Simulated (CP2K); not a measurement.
**BH3TeO (SMILES OB[TeH]) at PM6**

Aim: the vertical ionisation energy of BH3TeO at PM6, from 2 runs. 

The results are computed with CP2K 2026.2.

1 further run of the same task is left out (set aside as unsound or not needed).

## Step 1: The molecule

BH3TeO: 6 atoms, total charge 0, spin state singlet. SMILES: `OB[TeH]`. The shape comes from GFN2-xTB, which is rough for such elements, and wasn't checked as a minimum. This is one conformer, not always the lowest.

Bond lengths: O1–B2 1.321 Å, B2–Te3 2.201 Å, O1–H4 0.960 Å, B2–H5 1.179 Å, Te3–H6 1.649 Å. Angles: O1–B2–Te3 114.9°, O1–B2–H5 122.4°, Te3–B2–H5 122.8°, B2–O1–H4 120.7°, B2–Te3–H6 90.9°.

## Step 2: The energy at PM6

The input, calc.inp:

```
&FORCE_EVAL
    METHOD QS
    &DFT
        CHARGE 0
        MULTIPLICITY 1
        &QS
            METHOD PM6
            EPS_DEFAULT 1.0E-10
            &SE
                &COULOMB
                    CUTOFF [angstrom] 50
                    RC_RANGE [angstrom] 0
                &END COULOMB
                &EXCHANGE
                    CUTOFF [angstrom] 50
                    RC_RANGE [angstrom] 0
                &END EXCHANGE
            &END SE
        &END QS
        &POISSON
            PERIODIC NONE
            POISSON_SOLVER ANALYTIC
        &END POISSON
        &SCF
            SCF_GUESS ATOMIC
            EPS_SCF 1.0E-07
            MAX_SCF 80
            ADDED_MOS 8
            &DIAGONALIZATION
                ALGORITHM STANDARD
            &END DIAGONALIZATION
            &MIXING
                METHOD DIRECT_P_MIXING
                ALPHA 0.4
            &END MIXING
        &END SCF
        &PRINT
            &MOMENTS
                PERIODIC F
                REFERENCE COM
                MAX_MOMENT 1
            &END MOMENTS
            &MO ON
                ENERGIES T
                OCCUPATION_NUMBERS T
                NDIGITS 6
                &EACH
                    QS_SCF 0
                &END EACH
                ADD_LAST NUMERIC
            &END MO
            &HIRSHFELD OFF
            &END HIRSHFELD
        &END PRINT
    &END DFT
    &SUBSYS
        &CELL
            ABC [angstrom] 14.6 14.1 15.4
            PERIODIC NONE
        &END CELL
        &COORD
            UNIT bohr
            O     -2.2302548    -0.4847148    -1.0290693
            B      0.1784468     0.1330367    -0.8164751
            Te     1.1084944     2.4276556     2.5255056
            H     -2.8076984    -1.4923356    -2.4218541
            H      1.7025299    -0.4716378    -2.3259316
            H      2.0484820    -0.1120041     4.0678056
        &END COORD
        &TOPOLOGY
            &CENTER_COORDINATES
            &END CENTER_COORDINATES
        &END TOPOLOGY
    &END SUBSYS
&END FORCE_EVAL

&GLOBAL
    PROJECT calc
    RUN_TYPE ENERGY
    PRINT_LEVEL MEDIUM
&END GLOBAL
```

Command:

```
OMP_NUM_THREADS=1 cp2k.psmp calc.inp > calc.out
```

The program printed:

```text
CP2K| version string:                                       CP2K version 2026.2
[...]
 GLOBAL| Method name                                                        CP2K
[...]
 GLOBAL| Run type                                                         ENERGY
[...]
 *** WARNING in qs_environment.F:2210 :: More added MOs requested than     ***
 *** available. The full set of unoccupied MOs will be used. Use           ***
 *** 'ADDED_MOS -1' to always use all available MOs and to get rid of this ***
[...]
                             - Atoms:                                          6
[...]
                             - Spherical basis functions:                     15
[...]
 Number of electrons:                                                         18
[...]
     1 P_Mix/Diag. 0.40E+00    0.0     0.77873511       -21.1055496465 -2.11E+01
[...]
    25 DIIS/Diag.  0.48E-07    0.0     0.00000005       -25.5088349888 -7.11E-15
  *** SCF run converged in    25 steps ***
  Core-core repulsion energy [eV]:                            663.00313220320163
  Core Hamiltonian energy [eV]:                             -1081.12376846944881
  Two-electron integral energy [eV]:                         -552.02012869516852
  Electronic energy [eV]:                                   -1357.13383281703318
  Total energy [eV]:                                         -694.13070061383144
  Atomic reference energy [eV]:                               688.31812283681245
  Heat of formation [kcal/mol]:                              -134.04123847364133
[...]
 SE_DIPOLE| Moment [Debye]          0.00066455       3.53004669       1.97019731
 SE_DIPOLE| Derivative [a.u.]       0.00000000       0.00000000       0.00000000
 ENERGY| Total FORCE_EVAL ( QS ) energy [hartree]            -25.508834988801496
[...]
```

Wall time 0.46 s (1 thread of Arm Neoverse N1, shared host); peak memory 0.13 GiB.

## Step 3: The doublet cation at the same level

The input, run.inp:

```
&global
  project run
  run_type ENERGY
  print_level MEDIUM
&end

&force_eval
  method Quickstep
  &dft
    charge 1
    multiplicity 2
    uks T
    &qs
      method PM6
      eps_default 1.0E-10
      &se
        &coulomb
          cutoff [angstrom] 50
          rc_range [angstrom] 0
        &end
        &exchange
          cutoff [angstrom] 50
          rc_range [angstrom] 0
        &end
      &end
    &end
    &poisson
      periodic NONE
      poisson_solver ANALYTIC
    &end
    # self-consistent field
    &scf
      scf_guess ATOMIC
      eps_scf 1.0E-07
      max_scf 100
      added_mos 8
      &diagonalization
        algorithm STANDARD
      &end
      &mixing
        method DIRECT_P_MIXING
        alpha 0.4
      &end
    &end
    &print
      &moments
        periodic F
        reference COM
        max_moment 1
      &end
      &mo ON
        energies T
        occupation_numbers T
        ndigits 6
        &each
          qs_scf 0
        &end
        add_last NUMERIC
      &end
      &hirshfeld OFF
      &end
    &end
  &end
  &subsys
    # vacuum box
    &cell
      abc 14.6 14.1 15.4
      periodic NONE
    &end
    &coord
      UNIT bohr
      O     -2.2302548    -0.4847148    -1.0290693
      B      0.1784468     0.1330367    -0.8164751
      Te     1.1084944     2.4276556     2.5255056
      H     -2.8076984    -1.4923356    -2.4218541
      H      1.7025299    -0.4716378    -2.3259316
      H      2.0484820    -0.1120041     4.0678056
    &end
    &topology
      &center_coordinates
      &end
    &end
  &end
&end
```

Command:

```
OMP_NUM_THREADS=1 cp2k.psmp -i run.inp -o run.out
```

The program printed:

```text
CP2K| version string:                                       CP2K version 2026.2
[...]
 GLOBAL| Method name                                                        CP2K
[...]
 GLOBAL| Run type                                                         ENERGY
[...]
 *** WARNING in qs_environment.F:2191 :: More ADDED_MOs requested for beta ***
 *** spin than available.                                                  ***
 *** WARNING in qs_environment.F:2210 :: More added MOs requested than     ***
 *** available. The full set of unoccupied MOs will be used. Use           ***
 *** 'ADDED_MOS -1' to always use all available MOs and to get rid of this ***
[...]
                             - Atoms:                                          6
[...]
                             - Spherical basis functions:                     15
[...]
 Number of electrons:                                                          9
[...]
     1 P_Mix/Diag. 0.40E+00    0.0     0.39273649       -20.5354418202 -2.05E+01
[...]
    31 DIIS/Diag.  0.63E-07    0.0     0.00000009       -25.2182942584 -1.03E-13
  *** SCF run converged in    31 steps ***
  Core-core repulsion energy [eV]:                            663.00313220320163
  Core Hamiltonian energy [eV]:                             -1040.46236143556985
  Two-electron integral energy [eV]:                         -617.53091207896875
  Electronic energy [eV]:                                   -1349.22781747505428
  Total energy [eV]:                                         -686.22468527185254
  Atomic reference energy [eV]:                               688.31812283681245
  Heat of formation [kcal/mol]:                                48.27582092473675
[...]
 SE_DIPOLE| Moment [Debye]         -0.36216779       3.93376141       2.09317584
 SE_DIPOLE| Derivative [a.u.]       0.00000000       0.00000000       0.00000000
 ENERGY| Total FORCE_EVAL ( QS ) energy [hartree]            -25.218294258361063
[...]
```

Wall time 0.5 s (1 thread of Arm Neoverse N1, shared host); peak memory 0.14 GiB.

## Step 4: Results

Level: PM6.

| quantity | value |
| --- | --- |
| singlet BH3TeO: total energy | -25.50883 Eh |
| singlet BH3TeO: dipole moment | 4.04 D |
| singlet BH3TeO: HOMO energy | -8.16 eV |
| singlet BH3TeO: LUMO energy | -0.47 eV |
| singlet BH3TeO: HOMO–LUMO gap | 7.69 eV |
| singlet BH3TeO: heat of formation | -134.0 kcal/mol |
| doublet cation: total energy | -25.21829 Eh |
| doublet cation: HOMO energy (highest over α and β) | -14.90 eV |
| doublet cation: LUMO energy (lowest over α and β) | -7.66 eV |
| doublet cation: heat of formation | 48.3 kcal/mol |
| vertical ionisation energy (to the doublet cation) | 7.906 eV |

What this shows: Removing an electron at fixed nuclei costs 7.91 eV (182 kcal/mol).
